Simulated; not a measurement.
# Te2Pd3: further runs on a relaxed guess, part 3 of 3

The task, for Te2Pd3: see whether it has a gap, which orbitals make up the states near it and how charge is shared, tighten the relaxation, test it by its phonons and see how the gap depends on the level of theory.

DFT PBE, scalar-relativistic, plane waves, PAW.

### 7 Phonons at the zone centre

input.yaml

```yaml
crystal:
  lattice:
    - [4.1122255941, 0.0, 0.0]
    - [0.0, 4.1122255941, 0.0]
    - [0.0, 0.0, 6.4086449889]
  atoms:
    - { symbol: Te, position: [0.0, 0.0, 0.7162787711] }
    - { symbol: Te, position: [0.5, 0.5, 0.2868191484] }
    - { symbol: Pd, position: [0.5, 0.0, 0.9816760773] }
    - { symbol: Pd, position: [0.0, 0.5, 0.9816760773] }
    - { symbol: Pd, position: [0.0, 0.0, 0.3035499258] }
basis:
  ecutwfc: 420
kpoints:
  mp_grid: { grid: [10, 10, 6] }
hamiltonian:
  xc: pbe
scf:
  occupations: { method: fermi_dirac, width: 0.15 }
output:
  eigenvalues: true
phonons:
  method: dfpt
  eigenvectors: true
```

The run is started by

```bash
$ dft run input.yaml --threads 1 --pin off --max-ram 3072MiB --backend cpu --events-out ev --progress --plain --runs-dir out
```

Output:

```text
Warning: RAYON_NUM_THREADS=1 ignored (pool sized by the plan → 1); use --threads N
band count auto-derived: 53 (N_el = 86.0; filled up to band 43; 52 by the electrons, moments and atoms)
zone centre: on kpoints.mp_grid the ground state, and the responses unless they are solved on pairs of k-points, stand on 144 of the mesh's 600 k-points, reduced under 4 symmetry operations, with k and −k counted as one. Each operation leaves every solved displacement unchanged or reverses it
Engine: dft, x86_64-unknown-linux-gnu
Pseudopotentials: kind: paw
Pseudopotential: Te, paw, valence charge 16, recommended cutoff 420 eV (normal), Te.paw
Pseudopotential: Pd, paw, valence charge 18, recommended cutoff 420 eV (normal), Pd.paw
Functional definition: PBE
  parameter kappa = 0.804
  parameter beta = 0.06672455060314922
  exchange = pbe_x(kappa = kappa, mu = beta*pi^2/3)
  correlation = pbe_c(beta = beta)
Crystal: 5 atoms, lattice volume = 108.373 Å³
Basis set: ecut = 420 eV, 2133 PW (Γ), exchange–correlation on 60×60×90 points (8 copies of the dense FFT grid, shifted against one another)
Bands: 53, of which v1, the nominal top of the filled ones, is band 43 counted from 1 (42 counted from 0)
Symmetry: 8 space group operations
k-points: 144 of 600 (irreducible under 4 space group operations, time reversal used)
Non-local potential: Te, projectors of the file, l = 0: 2, l = 1: 2, l = 2: 2, l = 3: 2
Non-local potential: Pd, projectors of the file, l = 0: 2, l = 1: 2, l = 2: 2, l = 3: 1
PAW form: soft (Blöchl's): semilocal exchange-correlation on the pseudo side does not see the compensation charge
PAW one-centre angular grid: Te, 590 points (default); XC on 64 Gauss nodes
PAW one-centre angular grid: Pd, 590 points (default); XC on 64 Gauss nodes
Initial density: superposition of atomic densities (neutral atoms: chi_scale 0, normalization atom), corrected by the library's trained network
Initial wavefunctions: pseudopotential atomic-orbital guess
Functional: x = pbe(κ = 0.804, μ = 0.2195149727645171), c = pbe(β = 0.06672455060314922)
SCF iter   1: F=—  HF=-34880.064809 eV  |F-HF|=—  |Δ(HF+E_count)|=         —  Δρ=3.29e-3  dr2=1.37e-2  ethr=1.77e-3  ⟨swp⟩=6.8  Hψ=29890  notcnv=0  defer=172
preconditioner: auto → LDOS  [metal: Δε(μ)=0.008 eV  Ē_g=8.788 eV  σ=0.150 eV  W_gap=0.01  n_scr=36 (ndim 8)  ℏωp=23.1 eV  f_vac=0.060  D(μ)=3.94/eV (n_scr^D=36)  β→1.0]
SCF iter   2: F=—  HF=-34880.066118 eV  |F-HF|=—  |Δ(HF+E_count)|=   1.31e-3  Δρ=9.30e-4  dr2=1.05e-3  ethr=1.59e-5  ⟨swp⟩=2.1  Hψ=11873  notcnv=0  defer=176
SCF iter   3: F=—  HF=-34880.066052 eV  |F-HF|=—  |Δ(HF+E_count)|=   6.62e-5  Δρ=5.74e-4  dr2=3.43e-4  ethr=1.22e-6  ⟨swp⟩=2.0  Hψ=12311  notcnv=0  defer=176
SCF iter   4: F=—  HF=-34880.065945 eV  |F-HF|=—  |Δ(HF+E_count)|=   1.07e-4  Δρ=1.17e-4  dr2=3.51e-5  ethr=3.99e-7  ⟨swp⟩=2.0  Hψ=11915  notcnv=0  defer=176
SCF iter   5: F=—  HF=-34880.065937 eV  |F-HF|=—  |Δ(HF+E_count)|=   7.87e-6  Δρ=4.31e-5  dr2=2.31e-6  ethr=4.09e-8  ⟨swp⟩=2.0  Hψ=11634  notcnv=0  defer=176
SCF iter   6: F=—  HF=-34880.065951 eV  |F-HF|=—  |Δ(HF+E_count)|=   1.35e-5  Δρ=1.13e-5  dr2=2.55e-7  ethr=2.69e-9  ⟨swp⟩=2.0  Hψ=10208  notcnv=0  defer=176
SCF iter   7: F=—  HF=-34880.065951 eV  |F-HF|=—  |Δ(HF+E_count)|=   1.02e-8  Δρ=4.21e-6  dr2=2.28e-8  ethr=2.97e-10  ⟨swp⟩=2.0  Hψ=10276  notcnv=0  defer=176
SCF iter   8: F=—  HF=-34880.065951 eV  |F-HF|=—  |Δ(HF+E_count)|=   1.92e-9  Δρ=1.17e-6  dr2=2.09e-9  ethr=2.65e-11  ⟨swp⟩=2.0  Hψ=10261  notcnv=0  defer=176
SCF iter   9: F=—  HF=-34880.065951 eV  |F-HF|=—  |Δ(HF+E_count)|=  2.91e-11  Δρ=3.19e-7  dr2=9.01e-11  ethr=2.43e-12  ⟨swp⟩=2.0  Hψ=10176  notcnv=0  defer=176
SCF iter  10: F=-34880.065951 eV  HF=-34880.065951 eV  |F-HF|=0.00e0  |Δ(HF+E_count)|=  4.37e-11  Δρ=1.04e-7  dr2=9.71e-12  ethr=1.00e-12  ⟨swp⟩=12.1  Hψ=40227  notcnv=0
SCF 1 converged in 10 iterations: F = -34880.065951 eV  dr2 = 9.71e-12
DFPT response loops at Γ: preconditioner auto → Kerker (q_TF=auto, 2.625 Å⁻¹) (partly filled bands, converged f_vac=0.060); β = 1.00, the filter's whole step (`scf.mixing.beta` (0.50) is not read by the response loops under this deck's `scf.mixing.preconditioner`; to damp them name `kerker` or `kerker_dos`, under which they read `scf.mixing.beta`, and type it under 1.00, their step now; both keys bind the ground state too); Broyden in place of MSR1
```

It took 8.2 min on 1 thread of Intel Xeon Platinum 8259CL at 2.50GHz (Skylake/Cascade Lake), shared host.

The run hit its time limit, so its numbers aren't used.

### 8 The same geometry with LDA

input.yaml

```yaml
crystal:
  lattice:
    - [4.1033958, 0.0, 0.0]
    - [0.0, 4.1033958, 0.0]
    - [0.0, 0.0, 6.4124078]
  atoms:
    - { symbol: Te, position: [0.0, 0.0, 0.715903] }
    - { symbol: Te, position: [0.5, 0.5, 0.288314] }
    - { symbol: Pd, position: [0.5, 0.0, 0.981075] }
    - { symbol: Pd, position: [0.0, 0.5, 0.981075] }
    - { symbol: Pd, position: [0.0, 0.0, 0.303633] }
basis:
  ecutwfc: 420
kpoints:
  mp_grid: { grid: [10, 10, 6] }
  band_path:
    path:
      - [[0.0, 0.0, 0.0], [0.0, 0.5, 0.0], [0.5, 0.5, 0.0], [0.0, 0.0, 0.0], [0.0, 0.0, 0.5], [0.0, 0.5, 0.5], [0.5, 0.5, 0.5], [0.0, 0.0, 0.5]]
      - [[0.0, 0.5, 0.0], [0.0, 0.5, 0.5]]
      - [[0.5, 0.5, 0.0], [0.5, 0.5, 0.5]]
    npoints: 14
hamiltonian:
  xc: lda
scf:
  occupations: { method: gaussian, width: 0.1 }
  n_extra_bands: 12
output:
  forces: true
  stress: true
  eigenvalues: true
  populations: true
  dos: { projected: true, de: 0.02, nscf_kmesh: { grid: [12, 12, 8] } }
  bader: true
  write_density: true
  write_potential: true
  elf: true
  volumetric_format: npy
```

The run is started by

```bash
$ dft run input.yaml --threads 1 --pin off --max-ram 3072MiB --backend cpu --events-out ev --progress --plain --runs-dir out
```

Output:

```text
Warning: RAYON_NUM_THREADS=1 ignored (pool sized by the plan → 1); use --threads N
scf.n_extra_bands = 12 over 43 filled bands (N_el = 86.0): the run solves 55 bands
[... 4 set-up lines as earlier in the session ...]
Functional definition: SPW92
  exchange = slater_x
  correlation = pw_c
Crystal: 5 atoms, lattice volume = 107.971 Å³
Basis set: ecut = 420 eV, 2133 PW (Γ)
Bands: 55, of which v1, the nominal top of the filled ones, is band 43 counted from 1 (42 counted from 0)
[... 2 set-up lines as earlier in the session ...]
k-points: 84 of 600 (time reversal used)
[... 3 set-up lines as earlier in the session ...]
PAW frozen core: Te, regenerated for the run's functional, and the local potential with it (the file was generated under x = pbe(κ = 0.804, μ = 0.2195149727645171), c = pbe(β = 0.06672455060314922))
PAW frozen core: Pd, regenerated for the run's functional, and the local potential with it (the file was generated under x = pbe(κ = 0.804, μ = 0.2195149727645171), c = pbe(β = 0.06672455060314922))
[... 4 set-up lines as earlier in the session ...]
Functional: x = slater, c = lda
SCF iter   1: F=—  HF=-34189.454631 eV  |F-HF|=—  |Δ(HF+E_count)|=         —  Δρ=1.06e-2  dr2=1.24e-1  ethr=1.77e-3  ⟨swp⟩=6.0  Hψ=18236  notcnv=0  defer=205
preconditioner: auto → LDOS  [metal: Δε(μ)=0.006 eV  Ē_g=9.468 eV  σ=0.100 eV  W_gap=0.04  n_scr=36 (ndim 8)  ℏωp=23.2 eV  f_vac=0.059  D(μ)=4.41/eV (n_scr^D=36)  β→1.0]
SCF iter   2: F=—  HF=-34189.447042 eV  |F-HF|=—  |Δ(HF+E_count)|=   7.59e-3  Δρ=6.29e-3  dr2=5.03e-2  ethr=1.44e-4  ⟨swp⟩=2.7  Hψ=9441  notcnv=0  defer=399
SCF iter   3: F=—  HF=-34189.432346 eV  |F-HF|=—  |Δ(HF+E_count)|=   1.47e-2  Δρ=2.58e-3  dr2=8.76e-3  ethr=5.85e-5  ⟨swp⟩=2.1  Hψ=8126  notcnv=0  defer=399
SCF iter   4: F=—  HF=-34189.430658 eV  |F-HF|=—  |Δ(HF+E_count)|=   1.69e-3  Δρ=8.03e-4  dr2=1.45e-3  ethr=1.02e-5  ⟨swp⟩=2.0  Hψ=5797  notcnv=0  defer=399
SCF iter   5: F=—  HF=-34189.430425 eV  |F-HF|=—  |Δ(HF+E_count)|=   2.33e-4  Δρ=1.96e-4  dr2=6.60e-5  ethr=1.68e-6  ⟨swp⟩=2.1  Hψ=5343  notcnv=0  defer=399
SCF iter   6: F=—  HF=-34189.430399 eV  |F-HF|=—  |Δ(HF+E_count)|=   2.60e-5  Δρ=4.11e-5  dr2=1.93e-6  ethr=7.68e-8  ⟨swp⟩=2.0  Hψ=5298  notcnv=0  defer=399
SCF iter   7: F=-34189.430399 eV  HF=-34189.430399 eV  |F-HF|=2.55e-8  |Δ(HF+E_count)|=   1.55e-7  Δρ=8.99e-6  dr2=8.83e-8  ethr=1.16e-10  ⟨swp⟩=14.4  Hψ=37650  notcnv=0
SCF 1 converged in 7 iterations: F = -34189.430399 eV  dr2 = 8.83e-8
NSCF: frozen V_eff on 129 k-points
NSCF: frozen V_eff on 140 k-points
```

Wall time 2.9 min (1 thread of Intel Xeon Platinum 8259CL at 2.50GHz (Skylake/Cascade Lake), shared host).

Time ran out before the run ended; nothing from it is used below.

### 9 Summary of results

The summary covers parts 1 to 3.

```
                 quantity                                   value
                      gap                            none (metal)
states at the Fermi level                    4.45 per eV per cell
            Bader charges  Te +0.20 to +0.23, Pd -0.17 to -0.13 e
```

In words: It comes out metallic. Of the projected weight within 0.25 eV of the Fermi level, the largest part is Pd 4d (51 %) and Te 5p (48 %). Bader charges reach 0.2 e, so charge transfer in this metal is small. These runs have no spin-orbit coupling; with Te it would split and shift bands.
